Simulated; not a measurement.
# GaP (ordered beta-tin type): the structure under pressure, part 2 of 3

Aim: for GaP (ordered beta-tin type), follow the structure under pressure.

DFT PBEsol, scalar-relativistic, plane waves, PAW. Earlier steps stand in the parts before.

## Step 3: Cell and atoms relaxed at 42.7 GPa

It takes the final geometry of step 2.

input.yaml

```yaml
crystal:
  lattice:
    - [-2.2794525213, 2.2794525213, 1.2501996524]
    - [2.2794525213, -2.2794525213, 1.2501996524]
    - [2.2794525213, 2.2794525213, -1.2501996524]
  atoms:
    - { symbol: Ga, position: [0.0, 0.0, 0.0] }
    - { symbol: P, position: [0.75, 0.25, 0.5] }
scf:
  occupations: { method: gaussian, width: 0.1 }
output:
  forces: true
  stress: true
  eigenvalues: true
hamiltonian:
  xc: pbesol
basis:
  ecutwfc: 500
kpoints:
  mp_grid: { grid: [16, 16, 16] }
relax:
  f_tol: 0.005
  max_steps: 60
  cell: { stress_tol: 0.05, p_target: 42.7 }
```

Launch:

```
$ dft run input.yaml --threads 4 --pin off --max-ram 10240MiB --backend cpu --events-out ev --progress --plain --runs-dir out
```

Output:

```text
Warning: RAYON_NUM_THREADS=4 ignored (pool sized by the plan → 4); use --threads N
Engine: dft, aarch64-unknown-linux-gnu
Pseudopotentials: kind: paw
Pseudopotential: Ga, paw, valence charge 13, recommended cutoff 420 eV (normal), Ga.paw
Pseudopotential: P, paw, valence charge 5, recommended cutoff 420 eV (normal), P.paw
Functional definition: PBEsol
  exchange = pbesol_x
  correlation = pbesol_c
Crystal: 2 atoms, lattice volume = 25.984 Å³
Basis set: ecut = 500 eV, 673 PW (Γ), exchange–correlation on 54×54×54 points (8 copies of the dense FFT grid, shifted against one another)
Bands: 13, of which v1, the nominal top of the filled ones, is band 9 counted from 1 (8 counted from 0)
Symmetry: 8 space group operations
Space group: I-4m2 (ITA 119), of the structure as read, at distance tolerance 3.0e-5 Å
k-points: 349 of 4096 (time reversal used)
Non-local potential: Ga, projectors of the file, l = 0: 2, l = 1: 2, l = 2: 3, l = 3: 1
Non-local potential: P, projectors of the file, l = 0: 2, l = 1: 2, l = 2: 2
PAW form: soft (Blöchl's): semilocal exchange-correlation on the pseudo side does not see the compensation charge
PAW frozen core: Ga, regenerated for the run's functional, and the local potential with it (the file was generated under x = pbe(κ = 0.804, μ = 0.2195149727645171), c = pbe(β = 0.06672455060314922))
PAW frozen core: P, regenerated for the run's functional, and the local potential with it (the file was generated under x = pbe(κ = 0.804, μ = 0.2195149727645171), c = pbe(β = 0.06672455060314922))
PAW one-centre angular grid: Ga, 590 points (default); XC on 64 Gauss nodes
PAW one-centre angular grid: P, 110 points (default); XC on 64 Gauss nodes
Initial density: superposition of atomic densities (neutral atoms: chi_scale 0, normalization atom), corrected by the library's trained network
Initial wavefunctions: pseudopotential atomic-orbital guess
Functional: x = pbesol(κ = 0.804, μ = 0.12345679012345678), c = pbesol(β = 0.046)
SCF iter   1: F=—  HF=-4482.798631 eV  |F-HF|=—  |Δ(HF+E_count)|=         —  Δρ=5.36e-3  dr2=7.42e-3  ethr=1.77e-3  ⟨swp⟩=5.6  Hψ=27314  notcnv=0
preconditioner: auto → none  [metal: Δε(μ)=0.075 eV  Ē_g=16.775 eV  σ=0.100 eV  W_gap=0.39  n_scr=4 (ndim 8)  ℏωp=30.9 eV  f_vac=0.000  D(μ)=0.32/eV (n_scr^D=0)  sad-step TF]
SCF iter   2: F=—  HF=-4482.795758 eV  |F-HF|=—  |Δ(HF+E_count)|=   2.87e-3  Δρ=2.98e-3  dr2=2.59e-3  ethr=4.12e-5  ⟨swp⟩=2.1  Hψ=9532  notcnv=0
SCF iter   3: F=—  HF=-4482.795113 eV  |F-HF|=—  |Δ(HF+E_count)|=   6.45e-4  Δρ=8.73e-4  dr2=3.06e-4  ethr=1.44e-5  ⟨swp⟩=2.0  Hψ=5779  notcnv=0
SCF iter   4: F=—  HF=-4482.794968 eV  |F-HF|=—  |Δ(HF+E_count)|=   1.45e-4  Δρ=3.28e-4  dr2=1.67e-5  ethr=1.70e-6  ⟨swp⟩=2.0  Hψ=7614  notcnv=0
SCF iter   5: F=—  HF=-4482.794958 eV  |F-HF|=—  |Δ(HF+E_count)|=   1.03e-5  Δρ=7.48e-5  dr2=6.14e-7  ethr=9.27e-8  ⟨swp⟩=2.0  Hψ=7590  notcnv=0
SCF iter   6: F=-4482.794958 eV  HF=-4482.794958 eV  |F-HF|=4.12e-8  |Δ(HF+E_count)|=   9.23e-8  Δρ=2.60e-5  dr2=5.88e-8  ethr=5.56e-10  ⟨swp⟩=5.7  Hψ=21746  notcnv=0
SCF 1 converged in 6 iterations: F = -4482.794958 eV  dr2 = 5.88e-8
relax step   1: F+E_penalty+E_count = -4482.79495768 eV  Δ(F+E_penalty+E_count) = +0.000e0 eV  max|allowed force component| = 5.378e-17 eV/Å  Δτ_max = 0.0000 Å  P = +30.690 GPa  Ω = 25.984 Å³  (6 SCF iters, dr2 threshold 1.00e-7 eV, accepted)
Crystal: 2 atoms, lattice volume = 24.706 Å³
Basis set: ecut = 500 eV, 617 PW (Γ), exchange–correlation on 54×54×54 points (8 copies of the dense FFT grid, shifted against one another)
Initial density: handed on by an earlier stage of this run
Initial wavefunctions: those handed on with the density
iter 1 solved again at ethr=1.06e-5 eV; its pass at ethr=3.10e-3 eV (dr2=1.91e-3 eV) is discarded
SCF iter   1: F=—  HF=-4482.503805 eV  |F-HF|=—  |Δ(HF+E_count)|=         —  Δρ=3.13e-3  dr2=1.94e-3  ethr=1.06e-5  ⟨swp⟩=1.0  Hψ=31410  notcnv=0
preconditioner: auto → none  [metal: Δε(μ)=0.082 eV  Ē_g=17.092 eV  σ=0.100 eV  W_gap=0.43  n_scr=4 (ndim 8)  ℏωp=31.7 eV  f_vac=0.000  D(μ)=0.35/eV (n_scr^D=0)]
SCF iter   2: F=—  HF=-4482.503274 eV  |F-HF|=—  |Δ(HF+E_count)|=   5.31e-4  Δρ=1.08e-3  dr2=1.87e-4  ethr=1.06e-5  ⟨swp⟩=2.9  Hψ=7507  notcnv=0
SCF iter   3: F=—  HF=-4482.503222 eV  |F-HF|=—  |Δ(HF+E_count)|=   5.17e-5  Δρ=6.21e-4  dr2=5.43e-5  ethr=1.04e-6  ⟨swp⟩=2.0  Hψ=7531  notcnv=0
SCF iter   4: F=—  HF=-4482.503214 eV  |F-HF|=—  |Δ(HF+E_count)|=   8.55e-6  Δρ=1.16e-4  dr2=1.56e-6  ethr=3.01e-7  ⟨swp⟩=2.1  Hψ=7404  notcnv=0
SCF iter   5: F=—  HF=-4482.503214 eV  |F-HF|=—  |Δ(HF+E_count)|=   3.81e-8  Δρ=2.74e-5  dr2=8.26e-8  ethr=1.11e-9  ⟨swp⟩=5.5  Hψ=22172  notcnv=0
SCF iter   6: F=-4482.503214 eV  HF=-4482.503214 eV  |F-HF|=1.30e-9  |Δ(HF+E_count)|=   6.29e-8  Δρ=4.48e-6  dr2=2.14e-9  ethr=4.59e-10  ⟨swp⟩=4.8  Hψ=19119  notcnv=0
SCF 2 converged in 6 iterations: F = -4482.503214 eV  dr2 = 2.14e-9
relax step   2: F+E_penalty+E_count = -4482.50321362 eV  Δ(F+E_penalty+E_count) = +2.917e-1 eV  max|allowed force component| = 6.939e-18 eV/Å  Δτ_max = 0.0000 Å  P = +43.011 GPa  Ω = 24.706 Å³  energy of the carried Pulay correction = +1.537e-4 eV  (6 SCF iters, dr2 threshold 2.00e-7 eV, accepted)
Crystal: 2 atoms, lattice volume = 24.737 Å³
iter 1 solved again at ethr=7.27e-9 eV; its pass at ethr=3.10e-3 eV (dr2=1.31e-6 eV) is discarded
SCF iter   1: F=—  HF=-4482.511398 eV  |F-HF|=—  |Δ(HF+E_count)|=         —  Δρ=8.30e-5  dr2=1.41e-6  ethr=7.27e-9  ⟨swp⟩=2.0  Hψ=29936  notcnv=0
preconditioner: auto → none  [metal: Δε(μ)=0.069 eV  Ē_g=17.126 eV  σ=0.100 eV  W_gap=0.37  n_scr=4 (ndim 8)  ℏωp=31.7 eV  f_vac=0.000  D(μ)=0.34/eV (n_scr^D=0)]
SCF iter   2: F=-4482.511397 eV  HF=-4482.511397 eV  |F-HF|=1.06e-7  |Δ(HF+E_count)|=   8.97e-7  Δρ=2.68e-5  dr2=1.18e-7  ethr=1.11e-9  ⟨swp⟩=3.0  Hψ=18077  notcnv=0
SCF 3 converged in 2 iterations: F = -4482.511397 eV  dr2 = 1.18e-7
relax step   3: F+E_penalty+E_count = -4482.51139719 eV  Δ(F+E_penalty+E_count) = -8.184e-3 eV  max|allowed force component| = 6.939e-18 eV/Å  Δτ_max = 0.0000 Å  P = +42.679 GPa  Ω = 24.737 Å³  energy of the carried Pulay correction = +1.499e-4 eV  (2 SCF iters, dr2 threshold 2.00e-7 eV, accepted)
Basis set: ecut = 500 eV, 617 PW (Γ), exchange–correlation on 50×50×50 points (8 copies of the dense FFT grid, shifted against one another)
Initial wavefunctions: pseudopotential atomic-orbital guess (no wavefunctions were taken with the density)
iter 1 solved again at ethr=7.20e-7 eV; its pass at ethr=3.10e-3 eV (dr2=1.30e-4 eV) is discarded
SCF iter   1: F=—  HF=-4482.511265 eV  |F-HF|=—  |Δ(HF+E_count)|=         —  Δρ=3.96e-5  dr2=1.60e-7  ethr=7.20e-7  ⟨swp⟩=2.2  Hψ=37752  notcnv=0
eigensolver tolerance schedule: the retry pair's looser diagonalisation over-reported the residual by 810.18 of it (diagonalisation noise at 0.23 of the residual, at the tolerance the schedule requests for it); recorded, not acted on — ethr = c·dr2/N_el stays at c = 1.0e-1
preconditioner: auto → none  [metal: Δε(μ)=0.069 eV  Ē_g=17.124 eV  σ=0.100 eV  W_gap=0.37  n_scr=4 (ndim 8)  ℏωp=31.7 eV  f_vac=0.000  D(μ)=0.34/eV (n_scr^D=0)]
SCF iter   2: F=—  HF=-4482.511267 eV  |F-HF|=—  |Δ(HF+E_count)|=   1.70e-6  Δρ=1.88e-5  dr2=2.54e-8  ethr=8.88e-10  ⟨swp⟩=2.1  Hψ=7631  notcnv=0
SCF iter   3: F=—  HF=-4482.511267 eV  |F-HF|=—  |Δ(HF+E_count)|=   3.58e-8  Δρ=9.14e-6  dr2=1.82e-8  ethr=1.41e-10  ⟨swp⟩=2.0  Hψ=7672  notcnv=0
SCF iter   4: F=—  HF=-4482.511267 eV  |F-HF|=—  |Δ(HF+E_count)|=   8.08e-9  Δρ=6.26e-7  dr2=3.70e-11  ethr=1.01e-10  ⟨swp⟩=2.0  Hψ=7646  notcnv=0
SCF iter   5: F=-4482.511267 eV  HF=-4482.511267 eV  |F-HF|=5.46e-12  |Δ(HF+E_count)|=  1.09e-11  Δρ=3.09e-7  dr2=1.05e-11  ethr=1.00e-12  ⟨swp⟩=5.4  Hψ=19553  notcnv=0
SCF 4 converged in 5 iterations: F = -4482.511267 eV  dr2 = 1.05e-11
relax step   4: F+E_penalty+E_count = -4482.51126721 eV  Δ(F+E_penalty+E_count) = +1.300e-4 eV  max|allowed force component| = 1.735e-18 eV/Å  Δτ_max = 0.0000 Å  P = +42.674 GPa  Ω = 24.737 Å³  stress off target by 3.12e-2 GPa  SCF on the basis re-selected at this cell (its energy is not comparable with the rows above)  (5 SCF iters)
basis re-selected at this cell: Δ(F+E_penalty+E_count) = +1.300e-4 eV, ΔP = -0.005 GPa vs the last step (what re-selecting the basis moved, of the pressure what is left beyond the Pulay correction that the steps carried, after the strain that the cell walked since its last selection, with what the two solves' SCF thresholds leave and, on support functions, any second-order correction that the steps lacked; it is no measure of the basis error at this ecutwfc). The dense FFT grid was sized anew with the basis: this SCF ran on 25×25×25 points, the steps before it on 27×27×27, so part of this shift can come from that change (see relax.cell in the input reference). This SCF's stress stands 3.12e-2 GPa from its target on what of the cell is left free (relax.cell.stress_tol is 5.00e-2 GPa) and its largest allowed force component is 1.73e-18 eV/Å (relax.f_tol is 5.00e-3 eV/Å): within both
SCF converged after 5 iterations
Free energy (F): -4482.511267 eV
Harris-Foulkes:  -4482.511267 eV  (|F-HF|=5.46e-12)
Internal energy: -4482.509572 eV  (E = F + TS)
E sigma→0 (E₀):  -4482.510420 eV
Entropy (-TS):   -0.001695 eV (-0.848 meV/atom)
Fermi energy:    15.125520 eV
--- Per-component energies (eV) ---
  E_band       = 62.016757
  E_kinetic    = 197.064267
  E_local      = -1760.514655  (includes V_loc(G=0)·N_el)
  E_nonlocal   = 459.429222
  E_hartree    = 853.464596
  E_xc         = -135.637905
  E_vxc        = -126.693186  (∫ρ·V_xc dr)
  E_paw        = -2501.059377  (= ΣΔE_a)
  E_vpaw       = -414.198112  (= ΣTr[D̂ρ^β])
  E_aug_tail   = -0.000045  (compensation charges beyond the density's cutoff)
  E_ewald      = -1596.164748
  E_core_change = 0.909074  (= ΣΔE_core)
  E_smearing   = -0.001695  (= −TS)
  E_closure    = 0.000000  (closes the sum)
  Σ components = -4482.511267   (vs F -4482.511267, Δ=0.00e0)
--- Forces (eV/Å), atoms counted from 1 ---
  atom   1  Ga     0.00000000     0.00000000     0.00000000
  atom   2  P      0.00000000     0.00000000     0.00000000
  max |Σ_I F_I| component: 3.47e-18 eV/Å
--- Stress (GPa, compression-positive) ---
       42.676937       0.000000       0.000000
        0.000000      42.676937       0.000000
        0.000000       0.000000      42.668816
  P = ⅓ Tr σ = 42.6742 GPa (426.742 kbar)
--- Band table (eV; the first three rows and the last of 349) ---
  k-point 0: bands = ["-1.8042", "-0.8547", "-0.5115", "-0.4282", "-0.1797", "-0.1797", "11.3499", "11.3499", "13.0495", "17.3043", "22.4352", "25.8977", "25.8977"]
  k-point 1: bands = ["-1.7507", "-0.8550", "-0.5081", "-0.4331", "-0.1796", "-0.1782", "10.5861", "11.4113", "13.6502", "17.5889", "22.3717", "24.4196", "25.3986"]
  k-point 2: bands = ["-1.5920", "-0.8554", "-0.4981", "-0.4468", "-0.1791", "-0.1739", "9.3041", "11.5938", "14.4403", "18.4341", "22.1467", "23.0551", "24.5327"]
  k-point 348: bands = ["-1.1502", "-0.9124", "-0.2521", "-0.1476", "-0.1476", "3.8977", "6.4815", "6.4815", "7.4469", "20.6919", "22.1982", "29.7312", "29.7312"]
--- Relaxed structure (3 steps of the walk, 3 accepted, 1 SCFs on fresh bases) ---
  F+E_penalty+E_count = -4482.51126721 eV   max|allowed force component| = 1.735e-18 eV/Å   (the final SCF, on the basis selected at the relaxed cell)
  cell:  # Å, volume = 24.7366 Å³
    - [-2.2448968000936125, 2.2448968000936125, 1.2271219051453557]
    - [2.2448968000936125, -2.2448968000936125, 1.2271219051453557]
    - [2.2448968000936125, 2.2448968000936125, -1.2271219051453557]
  atoms:
    - { symbol: Ga, position: [-1.361425630572461e-36, -1.4785907454459697e-34, -1.4922050017516943e-34] }
    - { symbol: P, position: [0.7500000000000001, 0.24999999999999992, 0.5000000000000001] }
```

It took 15 s on 4 threads of Arm Neoverse V2, shared host; peak memory 0.52 GiB.

The steps of the relaxation:

| step | energy from step 1 (eV/cell) | largest force component (eV/Å) | pressure (GPa) | volume (Å³) |
| --- | --- | --- | --- | --- |
| 1 | 0.0000 | 0.0000 | 30.69 | 25.98 |
| 2 | 0.2917 | 0.0000 | 43.01 | 24.71 |
| 3 | 0.2836 | 0.0000 | 42.68 | 24.74 |
| 4 | 0.2837 | 0.0000 | 42.67 | 24.74 |

Step 1 is the start. Step 4 repeats the geometry before it on a plane-wave basis chosen anew for that cell, so its energy need not be comparable with the rows above.

Lengths and angles in the start's conventional setting:

«Before» is this run's own start.

|  | before | after | change |
| --- | --- | --- | --- |
| a (Å) | 4.559 | 4.490 | -1.5 % |
| b (Å) | 4.559 | 4.490 | -1.5 % |
| c (Å) | 2.500 | 2.454 | -1.8 % |
| volume (Å³/atom) | 12.99 | 12.37 | -4.8 % |
| shortest distance (Å) | 2.364 | 2.327 | -1.5 % |
| space group (0.01 Å) | I-4m2 | I-4m2 | same |

The run keeps the 8 symmetry operations of the start, so it could not have lowered the symmetry.

[end of part 2 of 3]
